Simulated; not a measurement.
# Li3Cl: the cost of one run

Program: an electronic-structure code. Level of theory: DFT PBE, scalar-relativistic, plane waves, PAW. These are calculated values, not measurements.

## (1) The structure to begin with

Symmetry: Fm-3m, No. 225, cubic system. The conventional cell has a = 6.577 Å, b = 6.577 Å, c = 6.577 Å, α = 90.00°, β = 90.00°, γ = 90.00°. Li (site symmetry m-3m) has 8 Li at 2.85 Å as nearest neighbours. Li (site symmetry -43m) is surrounded by 4 Li at 2.85 Å and 4 Cl at 2.85 Å. Around Cl (site symmetry m-3m) lie 8 Li at 2.85 Å.

As a file:

```
CELL_PARAMETERS angstrom
0.00000 3.28840 3.28840
3.28840 0.00000 3.28840
3.28840 3.28840 0.00000
ATOMIC_POSITIONS crystal
Li 0.50000 0.50000 0.50000
Li 0.25000 0.25000 0.25000
Li 0.75000 0.75000 0.75000
Cl 0.00000 0.00000 0.00000
```

This is candidate A: anti-BiF3 (D0_3) type (Fm-3m, No. 225).

(A quick probe on a coarse mesh, which set the mesh and smearing, is not shown.)

## (3) Full relaxation (candidate A)

Input file input.yaml:

```yaml
crystal:
  lattice:
    - [0.0, 3.2884043111, 3.2884043111]
    - [3.2884043111, 0.0, 3.2884043111]
    - [3.2884043111, 3.2884043111, 0.0]
  atoms:
    - { symbol: Li, position: [0.5, 0.5, 0.5] }
    - { symbol: Li, position: [0.25, 0.25, 0.25] }
    - { symbol: Li, position: [0.75, 0.75, 0.75] }
    - { symbol: Cl, position: [0.0, 0.0, 0.0] }
basis:
  ecutwfc: 420
kpoints:
  mp_grid: { grid: [10, 10, 10] }
hamiltonian:
  xc: pbe
scf:
  occupations: { method: gaussian, width: 0.01 }
output:
  forces: true
  stress: true
  eigenvalues: true
  write_density: true
  write_potential: true
  elf: true
  volumetric_format: npy
relax:
  adjacent_minimum: "off"
  f_tol: 0.01
  max_steps: 80
  cell: { stress_tol: 0.05 }
```

Started as:

```
dft run input.yaml --threads 1 --pin off --max-ram 2560MiB --backend cpu --events-out ev --progress --plain --runs-dir out
```

**Question.** How long does this run take on 1 thread of AMD EPYC 9B14 (Zen 4), shared host, and how much memory does it need?

About 8.6 s, with a peak of 0.42 GiB.
